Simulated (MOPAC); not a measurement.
# C3H9B (SMILES BC(C)C): PM7-

Aim: the adiabatic ionisation energy of C3H9B at PM7-, from 2 runs. 

The results are computed with MOPAC 23.2.5.

6 further runs of the same task are left out: 6 set aside as unsound or not needed.

**1. The system as given**

C3H9B has 13 atoms, charge 0, and is taken as a singlet. SMILES: `BC(C)C`. All atoms were displaced at random from a relaxed shape. The run starts from this shape.

Bond lengths: B1–C2 1.571 Å, C2–C3 1.527 Å, C2–C4 1.525 Å, B1–H5 1.209 Å, B1–H6 1.159 Å, C2–H7 1.114 Å, C3–H8 1.057 Å, C3–H9 1.089 Å, C3–H10 1.097 Å, C4–H11 1.102 Å, C4–H12 1.100 Å, C4–H13 1.061 Å. Some angles: B1–C2–C3 115.9°, B1–C2–C4 117.6°, C3–C2–C4 111.9°, B1–C2–H7 93.3°, C3–C2–H7 108.2°, C4–C2–H7 107.4°, C2–B1–H5 118.8°, C2–B1–H6 120.3°, C2–C3–H8 110.8°, C2–C3–H9 111.5°.

**2. A structure relaxation at PM7-**

The input, mol.mop:

```
PM7- PRECISE CYCLES=300 GNORM=0.01 DISP BONDS AUX(PRECISION=6) T=10M THREADS=1
optimise of C3H9B
BC(C)C
B     -1.188734 +1     1.145584 +1    -0.035541 +1
C      0.032173 +1     0.173027 +1    -0.215539 +1
C      1.128046 +1     0.274476 +1     0.842375 +1
C     -0.266841 +1    -1.274881 +1    -0.588683 +1
H     -2.220059 +1     0.898728 +1    -0.616956 +1
H     -1.066540 +1     2.133045 +1     0.558647 +1
H      0.388657 +1     0.687195 +1    -1.136755 +1
H      0.821480 +1    -0.182054 +1     1.745389 +1
H      1.378575 +1     1.312046 +1     1.060760 +1
H      2.046312 +1    -0.219021 +1     0.499665 +1
H      0.640616 +1    -1.777927 +1    -0.959127 +1
H     -1.004113 +1    -1.348079 +1    -1.401928 +1
H     -0.662002 +1    -1.804660 +1     0.241601 +1
```

Run with:

```
$ mopac mol.mop
```

mol.out (excerpt; [...] marks lines left out):

```text
MOPAC v23.2.5
PM7- CALCULATION RESULTS
[...]
 *  GNORM      - EXIT WHEN GRADIENT NORM DROPS BELOW 0.010
[...]
           Empirical Formula: C3 H9 B  =    13 atoms
      MOLECULAR POINT GROUP   :   C1
[...]
 CYCLE:     1 TIME:   0.004 TIME LEFT: 10.00M  GRAD.:    57.077 HEAT: -2.341497
[...]
 CYCLE:    51 TIME:   0.000 TIME LEFT: 10.00M  GRAD.:     0.010 HEAT: -5.916406
[...]
     SCF FIELD WAS ACHIEVED
[...]
                              SUM =         -5.91641 KCAL/MOL = FINAL HEAT OF FORMATION
          TOTAL ENERGY            =       -546.24786 EV
          ELECTRONIC ENERGY       =      -2090.74400 EV
          CORE-CORE REPULSION     =       1544.49615 EV
          COSMO AREA              =        115.35 SQUARE ANGSTROMS
          COSMO VOLUME            =        103.16 CUBIC ANGSTROMS
          GRADIENT NORM           =          0.00950          =       0.00264 PER ATOM
          IONIZATION POTENTIAL    =         10.499552 EV
          HOMO LUMO ENERGIES (EV) =        -10.500 -0.297
          NO. OF FILLED LEVELS    =         12
          MOLECULAR WEIGHT        =         55.9141         POINT GROUP:  Cs
[...]
                             CARTESIAN COORDINATES
   1    B       -1.187583855     1.090814141    -0.006051480
   2    C        0.087872985     0.209805823    -0.304661788
   3    C        1.112407770     0.289403265     0.824971683
   4    C       -0.278615965    -1.243495544    -0.597248251
   5    H       -2.238405098     0.848413174    -0.468183209
   6    H       -1.137892981     2.062288879     0.649942090
   7    H        0.531735728     0.666516130    -1.231023870
   8    H        0.722205070    -0.124022903     1.762293490
   9    H        1.430696593     1.319066040     1.024631353
  10    H        2.016236311    -0.282856336     0.578894247
  11    H        0.612161746    -1.830824907    -0.855120266
  12    H       -0.975631165    -1.334279869    -1.438258382
  13    H       -0.739595131    -1.732497551     0.268848541
[...]
              NET ATOMIC CHARGES AND DIPOLE CONTRIBUTIONS
  ATOM NO.   TYPE          CHARGE      No. of ELECS.   s-Pop       p-Pop
    1          B           0.011211        2.9888     0.79642     2.19237
    2          C          -0.219967        4.2200     1.05779     3.16218
    3          C          -0.432069        4.4321     1.05155     3.38052
    4          C          -0.432119        4.4321     1.05156     3.38056
    5          H           0.041107        0.9589     0.95889
    6          H           0.041069        0.9589     0.95893
    7          H           0.149865        0.8501     0.85013
    8          H           0.140489        0.8595     0.85951
    9          H           0.140427        0.8596     0.85957
   10          H           0.139562        0.8604     0.86044
   11          H           0.139538        0.8605     0.86046
   12          H           0.140395        0.8596     0.85960
[...]
 DIPOLE           X         Y         Z       TOTAL
 POINT-CHG.    -0.114     0.192    -0.094     0.242
 HYBRID         0.367    -0.310    -0.025     0.481
 SUM            0.253    -0.118    -0.119     0.304
[...]
 * JOB ENDED NORMALLY *
[...]
```

It took 0.08 s on 1 thread of Intel Xeon 6975P-C (Granite Rapids), shared host.

The path in brief:

```
step  energy from the first frame kept (eV)  largest force (eV/Å)
   0                                 0.0000                1.0923
   3                                -0.0655                1.0664
   6                                -0.1126                0.5432
   9                                -0.1328                0.2304
  12                                -0.1474                0.2529
  15                                -0.1504                0.0611
  18                                -0.1528                0.0330
  21                                -0.1535                0.0217
  24                                -0.1539                0.0188
  27                                -0.1541                0.0286
  30                                -0.1545                0.0286
  33                                -0.1548                0.0283
  36                                -0.1549                0.0097
  39                                -0.1550                0.0089
  42                                -0.1550                0.0055
  45                                -0.1550                0.0007
  48                                -0.1550                0.0003
  50                                -0.1550                0.0002
```

After the run. Bond lengths: B1–C2 1.579 Å, C2–C3 1.527 Å, C2–C4 1.527 Å, B1–H5 1.173 Å, B1–H6 1.173 Å, C2–H7 1.124 Å, C3–H8 1.096 Å, C3–H9 1.096 Å, C3–H10 1.098 Å, C4–H11 1.098 Å, C4–H12 1.096 Å, C4–H13 1.096 Å. Some angles: B1–C2–C3 111.9°, B1–C2–C4 111.9°, C3–C2–C4 110.6°, B1–C2–H7 104.4°, C3–C2–H7 108.9°, C4–C2–H7 108.9°, C2–B1–H5 122.3°, C2–B1–H6 122.3°, C2–C3–H8 112.0°, C2–C3–H9 112.2°.

**3. The doublet cation: a structure relaxation at PM7-**

The input, run.mop:

```
PM7- UHF CHARGE=1 DISP GNORM=0.05 CYCLES=300 DOUBLET AUX(PRECISION=6) THREADS=1
job C3H9B

B     -1.187584 1     1.090814 1    -0.006051 1
C      0.087873 1     0.209806 1    -0.304662 1
C      1.112408 1     0.289403 1     0.824972 1
C     -0.278616 1    -1.243496 1    -0.597248 1
H     -2.238405 1     0.848413 1    -0.468183 1
H     -1.137893 1     2.062289 1     0.649942 1
H      0.531736 1     0.666516 1    -1.231024 1
H      0.722205 1    -0.124023 1     1.762293 1
H      1.430697 1     1.319066 1     1.024631 1
H      2.016236 1    -0.282856 1     0.578894 1
H      0.612162 1    -1.830825 1    -0.855120 1
H     -0.975631 1    -1.334280 1    -1.438258 1
H     -0.739595 1    -1.732498 1     0.268849 1
```

Run with:

```
$ mopac run.mop
```

run.out (excerpt; [...] marks lines left out):

```text
MOPAC v23.2.5
PM7- CALCULATION RESULTS
[...]
 *  GNORM      - EXIT WHEN GRADIENT NORM DROPS BELOW 0.050
[...]
           Empirical Formula: C3 H9 B  =    13 atoms
      MOLECULAR POINT GROUP   :   Cs
[...]
 CYCLE:     1 TIME:   0.043 TIME LEFT:  2.00D  GRAD.:   164.265 HEAT:  227.6419
[...]
 CYCLE:    54 TIME:   0.000 TIME LEFT:  2.00D  GRAD.:     0.029 HEAT:  212.2989
[...]
     SCF FIELD WAS ACHIEVED
[...]
                              SUM =        212.29894 KCAL/MOL = FINAL HEAT OF FORMATION
          TOTAL ENERGY            =       -536.78514 EV
          ELECTRONIC ENERGY       =      -2072.13521 EV
          CORE-CORE REPULSION     =       1535.35006 EV
          COSMO AREA              =        116.09 SQUARE ANGSTROMS
          COSMO VOLUME            =        104.18 CUBIC ANGSTROMS
          GRADIENT NORM           =          0.02862          =       0.00794 PER ATOM
          IONIZATION POTENTIAL    =         15.486264 EV
          ALPHA SOMO LUMO (EV)    =        -15.486 -5.709
          BETA  SOMO LUMO (EV)    =        -17.193 -8.153
          NO. OF ALPHA ELECTRONS  =         12
          NO. OF BETA  ELECTRONS  =         11
          MOLECULAR WEIGHT        =         55.9141         POINT GROUP:  Cs
[...]
              NET ATOMIC CHARGES AND DIPOLE CONTRIBUTIONS
  ATOM NO.   TYPE          CHARGE      No. of ELECS.   s-Pop       p-Pop
    1          B           0.463269        2.5367     0.90932     1.62741
    2          C          -0.070085        4.0701     1.11364     2.95645
    3          C          -0.493416        4.4934     1.05564     3.43778
    4          C          -0.493533        4.4935     1.05562     3.43791
    5          H           0.062628        0.9374     0.93737
    6          H           0.062701        0.9373     0.93730
    7          H           0.201114        0.7989     0.79889
    8          H           0.202116        0.7979     0.79788
    9          H           0.195314        0.8047     0.80469
   10          H           0.236198        0.7638     0.76380
   11          H           0.236266        0.7637     0.76373
   12          H           0.195417        0.8046     0.80458
[...]
 DIPOLE           X         Y         Z       TOTAL
 POINT-CHG.    -1.860     1.905    -0.235     2.673
 HYBRID         0.926    -0.635    -0.224     1.145
 SUM           -0.934     1.269    -0.458     1.641
[...]
                    (S**2)  =    0.751887
[...]
 * JOB ENDED NORMALLY *
[...]
```

Run time: 0.14 s. Hardware: 1 thread of Intel Xeon 6975P-C (Granite Rapids), shared host.

The path in brief:

```
step  energy from the first frame kept (eV)  largest force (eV/Å)
   0                                 0.0000                5.6514
   3                                -0.5387                2.1667
   6                                -0.6219                0.6945
   9                                -0.6481                0.3141
  12                                -0.6595                0.1787
  15                                -0.6626                0.0443
  18                                -0.6632                0.0272
  21                                -0.6637                0.0258
  24                                -0.6641                0.0317
  27                                -0.6645                0.0245
  30                                -0.6649                0.0165
  33                                -0.6651                0.0109
  36                                -0.6652                0.0080
  39                                -0.6653                0.0060
  42                                -0.6653                0.0074
  45                                -0.6653                0.0039
  48                                -0.6653                0.0030
  51                                -0.6653                0.0012
  53                                -0.6653                0.0006
```

After the run. Bond lengths: B1–C2 1.819 Å, C2–C3 1.467 Å, C2–C4 1.467 Å, B1–H5 1.168 Å, B1–H6 1.168 Å, C2–H7 1.132 Å, C3–H8 1.108 Å, C3–H9 1.105 Å, C3–H10 1.126 Å, C4–H11 1.126 Å, C4–H12 1.105 Å, C4–H13 1.108 Å. Some angles: B1–C2–C3 105.8°, B1–C2–C4 105.8°, C3–C2–C4 118.4°, B1–C2–H7 86.3°, C3–C2–H7 116.8°, C4–C2–H7 116.7°, C2–B1–H5 115.2°, C2–B1–H6 115.2°, C2–C3–H8 115.6°, C2–C3–H9 116.3°.

**4. Summary of results**

Level: PM7-.

| quantity | value |
| --- | --- |
| run 1, PM7-: total energy at the end | -20.07424 Eh |
| run 1, PM7-: dipole moment | 0.30 D |
| run 1, PM7-: HOMO energy | -10.50 eV |
| run 1, PM7-: LUMO energy | -0.30 eV |
| run 1, PM7-: HOMO–LUMO gap | 10.20 eV |
| run 1, PM7-: heat of formation | -5.9 kcal/mol |
| doublet cation: total energy at the end | -19.72649 Eh |
| doublet cation: HOMO energy (over α and β) | -15.49 eV |
| doublet cation: LUMO energy (over α and β) | -8.15 eV |
| doublet cation: heat of formation | 212.3 kcal/mol |
| doublet cation: ⟨S²⟩ | 0.752 |
| adiabatic ionisation energy (to the doublet cation, no zero-point term) | 9.463 eV |

In words: The adiabatic ionisation energy (to the doublet cation, no zero-point term) is 9.46 eV (913 kJ/mol). The optimisation (run 1, PM7-) took 50 steps and changed the energy by -0.155 eV. The optimisation (doublet cation) took 53 steps and changed the energy by -0.665 eV.
